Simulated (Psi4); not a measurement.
# wB97M-V/def2-SVP run of GeSiNH7 (SMILES [SiH3][NH][GeH3]), part 2 of 2

Psi4 1.11. Earlier steps stand in the parts before.

## Step 3: The triplet at the same level

Input file geh7nsi.in:

```
memory 1600 mb

molecule molecule1 {
  0 3
  Si
  N 1 1.718238
  Ge 2 1.838762 1 127.47632
  H 1 1.486126 2 107.33835 3 -25.40112
  H 1 1.488668 4 110.01273 2 120.0832
  H 1 1.492482 4 107.87682 5 116.38659
  H 2 1.009289 1 117.01433 4 168.46443
  H 3 1.534168 2 106.65138 7 -166.98865
  H 3 1.542693 8 109.86994 2 121.22457
  H 3 1.538288 8 111.32891 9 120.73417
  units angstrom
  symmetry c1
}

set globals {
  basis def2-SVP
  reference uks
  puream true
  e_convergence 1e-09
  d_convergence 1e-08
  scf_type pk
  dft_radial_points 99
  dft_spherical_points 590
  maxiter 100
}

energy('wb97m-v')
```

Launch:

```bash
psi4 -i geh7nsi.in -o geh7nsi.out -n 1
```

geh7nsi.out:

```text
Psi4 1.11 release

   => Loading Basis Set <=

    Name: DEF2-SVP
    Role: ORBITAL
    Keyword: BASIS

         ---------------------------------------------------------
                                   SCF
                              UKS Reference
                        1 Threads,   1525 MiB Core
         ---------------------------------------------------------

  ==> Geometry <==

    Molecular point group: c1
    Full point group: C1

    Geometry (in Angstrom), charge = 0, multiplicity = 3:

       Center              X                  Y                   Z               Mass
    ------------   -----------------  -----------------  -----------------  -----------------
         SI           0.001127943784     0.916096682412    -1.983395926191    27.976926534650
         N            0.001127943784     0.916096682412    -0.265157926191    14.003074004430
         GE           0.001127943784    -0.543153795472     0.853606452684    73.921177761000
         H            0.609639827686    -0.365361719399    -2.426282073473     1.007825032230
         H            0.796241528867     2.063337621697    -2.500856096898     1.007825032230
         H           -1.356356970739     1.014465527881    -2.595818000752     1.007825032230
         H           -0.214352687553     1.789064040675     0.193274592776     1.007825032230
         H            0.658087255770    -1.692027830076     0.077613948059     1.007825032230
         H           -1.429589270165    -0.942447150300     1.270157485271     1.007825032230
         H            0.806615326529    -0.187345038114     2.114923294468     1.007825032230

  Running in c1 symmetry.

  Rotational constants: A =      0.77308  B =      0.06744  C =      0.06492 [cm^-1]
  Rotational constants: A =  23176.22534  B =   2021.74792  C =   1946.32375 [MHz]
  Nuclear repulsion =  261.251414510684640

  Charge       = 0
  Multiplicity = 3
  Electrons    = 60
  Nalpha       = 31
  Nbeta        = 29

  ==> Algorithm <==

  SCF Algorithm Type is PK.
  DIIS enabled.
  MOM disabled.
  Fractional occupation disabled.
  Guess Type is SAD.
  Energy threshold   = 1.00e-09
  Density threshold  = 1.00e-08
  Integral threshold = 1.00e-12

  ==> Primary Basis <==

  Basis Set: DEF2-SVP
    Blend: DEF2-SVP
    Number of shells: 47
    Number of basis functions: 99
    Number of Cartesian functions: 104
    Spherical Harmonics?: true
    Max angular momentum: 2

  ==> DFT Potential <==

   => LibXC <=

    Version 7.1.2

   => Composite Functional: WB97M-V <=

    wB97M-V Hyb-GGA Exchange-Correlation Functional

    Deriv               =              1
    GGA                 =           TRUE
    Meta                =           TRUE

    Exchange Hybrid     =           TRUE
    MP2 Hybrid          =          FALSE

   => Exchange-Correlation Functionals <=

    1.0000   wB97M-V exchange-correlation functional

   => Exact (HF) Exchange <=

    0.8500            HF,LR [omega = 0.3000]
    0.1500               HF

   => LibXC Density Thresholds  <==

    XC_HYB_MGGA_XC_WB97M_V:  1.00E-13

   => VV10 Non-Local Parameters <=

    VV10 B              =     6.0000E+00
    VV10 C              =     1.0000E-02

   => Molecular Quadrature <=

    Radial Scheme          =       TREUTLER
    Pruning Scheme         =           NONE
    Nuclear Scheme         =       TREUTLER

    Blocking Scheme        =         OCTREE
    BS radius alpha        =              1
    Pruning alpha          =              1
    Radial Points          =             99
    Spherical Points       =            590
    Total Points           =         552060
    Total Blocks           =           3904
    Max Points             =            256
    Max Functions          =             97
    Weights Tolerance      =       1.00E-15

  ==> Integral Setup <==

  Using in-core PK algorithm.
   Calculation information:
      Number of atoms:                  10
      Number of AO shells:              47
      Number of primitives:             95
      Number of atomic orbitals:       104
      Number of basis functions:        99

      Integral cutoff                 1.00e-12
      Number of threads:                 1

  Performing in-core PK
  Using 36761175 doubles for integral storage.
  We computed 555527 shell quartets total.
  Whereas there are 636756 unique shell quartets.

  Computing range-separated integrals for PK
  We computed 555527 wK shell quartets total.
  Whereas there are 636756 wK unique shell quartets.

  ==> DiskJK: Disk-Based J/K Matrices <==

    J tasked:                  Yes
    K tasked:                  Yes
    wK tasked:                 Yes
    Omega:               3.000E-01
    Memory [MiB]:              732
    Schwarz Cutoff:          1E-12

  Cached 12.5% of DFT collocation blocks in 0.366 [GiB].

  Minimum eigenvalue in the overlap matrix is 9.2023504371E-03.
  Reciprocal condition number of the overlap matrix is 1.8485051505E-03.
    Using symmetric orthogonalization.

  ==> Pre-Iterations <==

  SCF Guess: Superposition of Atomic Densities via on-the-fly atomic UHF (no occupation information).

   -------------------------
    Irrep   Nso     Nmo
   -------------------------
     A         99      99
   -------------------------
    Total      99      99
   -------------------------

  ==> Iterations <==

                        Total Energy        Delta E     RMS |[F,P]|

   @UKS iter SAD: -2421.18395864149215   -2.42118e+03   0.00000e+00
   @UKS iter   1: -2423.12976122163263   -1.94580e+00   2.43822e-02 DIIS/ADIIS
   @UKS iter   2: -2421.36875182449285    1.76101e+00   4.35227e-02 DIIS/ADIIS
   @UKS iter   3: -2424.63550745785551   -3.26676e+00   2.78147e-03 DIIS/ADIIS
   @UKS iter   4: -2424.65680471933183   -2.12973e-02   1.16213e-03 DIIS/ADIIS
   @UKS iter   5: -2424.66424230724897   -7.43759e-03   2.91362e-04 DIIS/ADIIS
   @UKS iter   6: -2424.66635517259874   -2.11287e-03   1.24728e-04 DIIS/ADIIS
   @UKS iter   7: -2424.66716261701322   -8.07444e-04   7.02594e-05 DIIS
   @UKS iter   8: -2424.66756228108807   -3.99664e-04   3.29140e-05 DIIS
   @UKS iter   9: -2424.66764420878599   -8.19277e-05   1.47948e-05 DIIS
   @UKS iter  10: -2424.66766528156450   -2.10728e-05   6.78538e-06 DIIS
   @UKS iter  11: -2424.66766908915361   -3.80759e-06   3.00886e-06 DIIS
   @UKS iter  12: -2424.66766969802165   -6.08868e-07   1.24632e-06 DIIS
   @UKS iter  13: -2424.66766979790054   -9.98789e-08   6.44542e-07 DIIS
   @UKS iter  14: -2424.66766982657828   -2.86777e-08   3.93324e-07 DIIS
   @UKS iter  15: -2424.66766984083097   -1.42527e-08   1.94857e-07 DIIS
   @UKS iter  16: -2424.66766984403966   -3.20870e-09   8.75457e-08 DIIS
   @UKS iter  17: -2424.66766984428978   -2.50111e-10   4.04249e-08 DIIS
   @UKS iter  18: -2424.66766984438163   -9.18590e-11   1.79341e-08 DIIS
   @UKS iter  19: -2424.66766984439937   -1.77351e-11   8.34734e-09 DIIS
  Energy and wave function converged.

  ==> Post-Iterations <==

   Electrons on quadrature grid:
      Nalpha   =   31.0000006163 ; deviation = 6.163e-07
      Nbeta    =   29.0000006244 ; deviation = 6.244e-07
      Ntotal   =   60.0000012407 ; deviation = 1.241e-06

   @Spin Contamination Metric:   5.460372158E-03
   @S^2 Expected:                2.000000000E+00
   @S^2 Observed:                2.005460372E+00
   @S   Expected:                1.000000000E+00
   @S   Observed:                1.000000000E+00

    Orbital Energies [Eh]
    ---------------------

    Alpha Occupied:

       1A   -399.313885     2A    -66.418615     3A    -50.062376
       4A    -44.481611     5A    -44.480958     6A    -44.480601
       7A    -14.602506     8A     -6.410439     9A     -5.466644
      10A     -4.549258    11A     -4.546564    12A     -4.545772
      13A     -3.785832    14A     -3.783521    15A     -3.783131
      16A     -1.347272    17A     -1.343062    18A     -1.341757
      19A     -1.339238    20A     -1.339016    21A     -1.048447
      22A     -0.709724    23A     -0.697004    24A     -0.592358
      25A     -0.542231    26A     -0.529250    27A     -0.449608
      28A     -0.447839    29A     -0.431944    30A     -0.420189
      31A     -0.125219

    Alpha Virtual:

      32A      0.106443    33A      0.111544    34A      0.129401
      35A      0.132248    36A      0.142378    37A      0.144308
      38A      0.162310    39A      0.186730    40A      0.274579
      41A      0.317106    42A      0.355731    43A      0.367550
      44A      0.385319    45A      0.399587    46A      0.413438
      47A      0.430206    48A      0.453763    49A      0.498223
      50A      0.518573    51A      0.552301    52A      0.564120
      53A      0.589561    54A      0.606919    55A      0.616547
      56A      0.648620    57A      0.689125    58A      0.748144
      59A      0.859642    60A      0.888966    61A      0.917909
      62A      0.940522    63A      0.949630    64A      0.966672
      65A      0.982850    66A      1.002507    67A      1.078616
      68A      1.159489    69A      1.437323    70A      1.443183
      71A      1.444890    72A      1.535610    73A      1.604422
      74A      1.640997    75A      1.661256    76A      1.688928
      77A      1.731507    78A      1.770532    79A      1.787751
      80A      1.812592    81A      1.838488    82A      1.917207
      83A      1.948973    84A      1.957990    85A      2.004198
      86A      2.036020    87A      2.145689    88A      2.200731
      89A      2.235498    90A      2.303777    91A      2.414039
      92A      2.523028    93A      2.564968    94A      2.609103
      95A      2.679417    96A      2.786788    97A      2.795167
      98A      2.838628    99A      3.221009

    Beta Occupied:

       1A   -399.313565     2A    -66.418331     3A    -50.061892
       4A    -44.480636     5A    -44.480484     6A    -44.480374
       7A    -14.579341     8A     -6.409614     9A     -5.466346
      10A     -4.547890    11A     -4.545879    12A     -4.545157
      13A     -3.784651    14A     -3.783524    15A     -3.782843
      16A     -1.345241    17A     -1.341224    18A     -1.340781
      19A     -1.338645    20A     -1.338199    21A     -0.996125
      22A     -0.694600    23A     -0.678538    24A     -0.567846
      25A     -0.503052    26A     -0.464874    27A     -0.443708
      28A     -0.429329    29A     -0.426769

    Beta Virtual:

      30A     -0.126182    31A      0.063424    32A      0.114768
      33A      0.131892    34A      0.140082    35A      0.147187
      36A      0.152616    37A      0.159022    38A      0.170919
      39A      0.194401    40A      0.270303    41A      0.314430
      42A      0.354320    43A      0.368156    44A      0.389690
      45A      0.402162    46A      0.416802    47A      0.438514
      48A      0.468280    49A      0.507349    50A      0.529807
      51A      0.563734    52A      0.568782    53A      0.592654
      54A      0.610264    55A      0.620657    56A      0.656293
      57A      0.695878    58A      0.774323    59A      0.890564
      60A      0.908389    61A      0.936718    62A      0.956332
      63A      0.976337    64A      0.987609    65A      0.997362
      66A      1.029379    67A      1.101926    68A      1.175853
      69A      1.454330    70A      1.456965    71A      1.466867
      72A      1.553753    73A      1.616390    74A      1.654256
      75A      1.677604    76A      1.701811    77A      1.746176
      78A      1.781595    79A      1.801784    80A      1.822957
      81A      1.849657    82A      1.930206    83A      1.955043
      84A      1.970920    85A      2.016334    86A      2.050484
      87A      2.178904    88A      2.222194    89A      2.249081
      90A      2.363261    91A      2.452934    92A      2.556652
      93A      2.591613    94A      2.622015    95A      2.723820
      96A      2.792714    97A      2.798826    98A      2.856953
      99A      3.276541

    Final Occupation by Irrep:
              A
    DOCC [    29 ]
    SOCC [     2 ]
    NA   [    31 ]
    NB   [    29 ]

  @UKS Final Energy: -2424.66766984439937

   => Energetics <=

    Nuclear Repulsion Energy =            261.2514145106846399
    One-Electron Energy =               -3893.1210526793088320
    Two-Electron Energy =                1292.2594271643943102
    DFT Exchange-Correlation Energy =     -85.3017504406882807
    Empirical Dispersion Energy =           0.0000000000000000
    VV10 Nonlocal Energy =                  0.2442916005189243
    Total Energy =                      -2424.6676698443993700

  UHF NO Occupations:
  HONO-2 :   29  A 1.9986454
  HONO-1 :   30  A 1.0000000
  HONO-0 :   31  A 1.0000000
  LUNO+0 :   32  A 0.0013546
  LUNO+1 :   33  A 0.0004831
  LUNO+2 :   34  A 0.0003589
  LUNO+3 :   35  A 0.0002063

Computation Completed

Properties will be evaluated at   0.000000,   0.000000,   0.000000 [a0]

Properties computed using the SCF density matrix

 Multipole Moments:

 ------------------------------------------------------------------------------------
     Multipole            Electronic (a.u.)      Nuclear  (a.u.)        Total (a.u.)
 ------------------------------------------------------------------------------------

 L = 1.  Multiply by 2.5417464519 to convert [e a0] to [Debye]
 Dipole X            :          0.1091453           -0.1321560           -0.0230107
 Dipole Y            :         -6.4083880            6.6835726            0.2751846
 Dipole Z            :         11.6990852          -11.6694912            0.0295940
 Magnitude           :                                                    0.2777263

 ------------------------------------------------------------------------------------

	total time  =        404 seconds =       6.73 minutes

    Psi4 run time: 0:06:44.36
```

It took 6.8 min on 1 thread of Intel Xeon Platinum 8488C (Sapphire Rapids), shared host; peak memory 0.92 GiB.

## Step 4: What came out

This closing draws on all 2 parts.

Level: wB97M-V/def2-SVP.

| quantity | value |
| --- | --- |
| singlet: total energy | -2424.88974 Eh |
| singlet: dipole moment | 1.06 D |
| singlet: HOMO energy | -9.41 eV |
| singlet: LUMO energy | 2.24 eV |
| singlet: HOMO–LUMO gap | 11.65 eV |
| triplet: total energy | -2424.66767 Eh |
| triplet: dipole moment | 0.71 D |
| triplet: HOMO energy (highest over α and β) | -3.41 eV |
| triplet: ⟨S²⟩ | 2.005 |
| vertical energy of the triplet above the singlet | 6.043 eV |

At this shape the triplet lies 6.04 eV (583 kJ/mol) above the singlet.
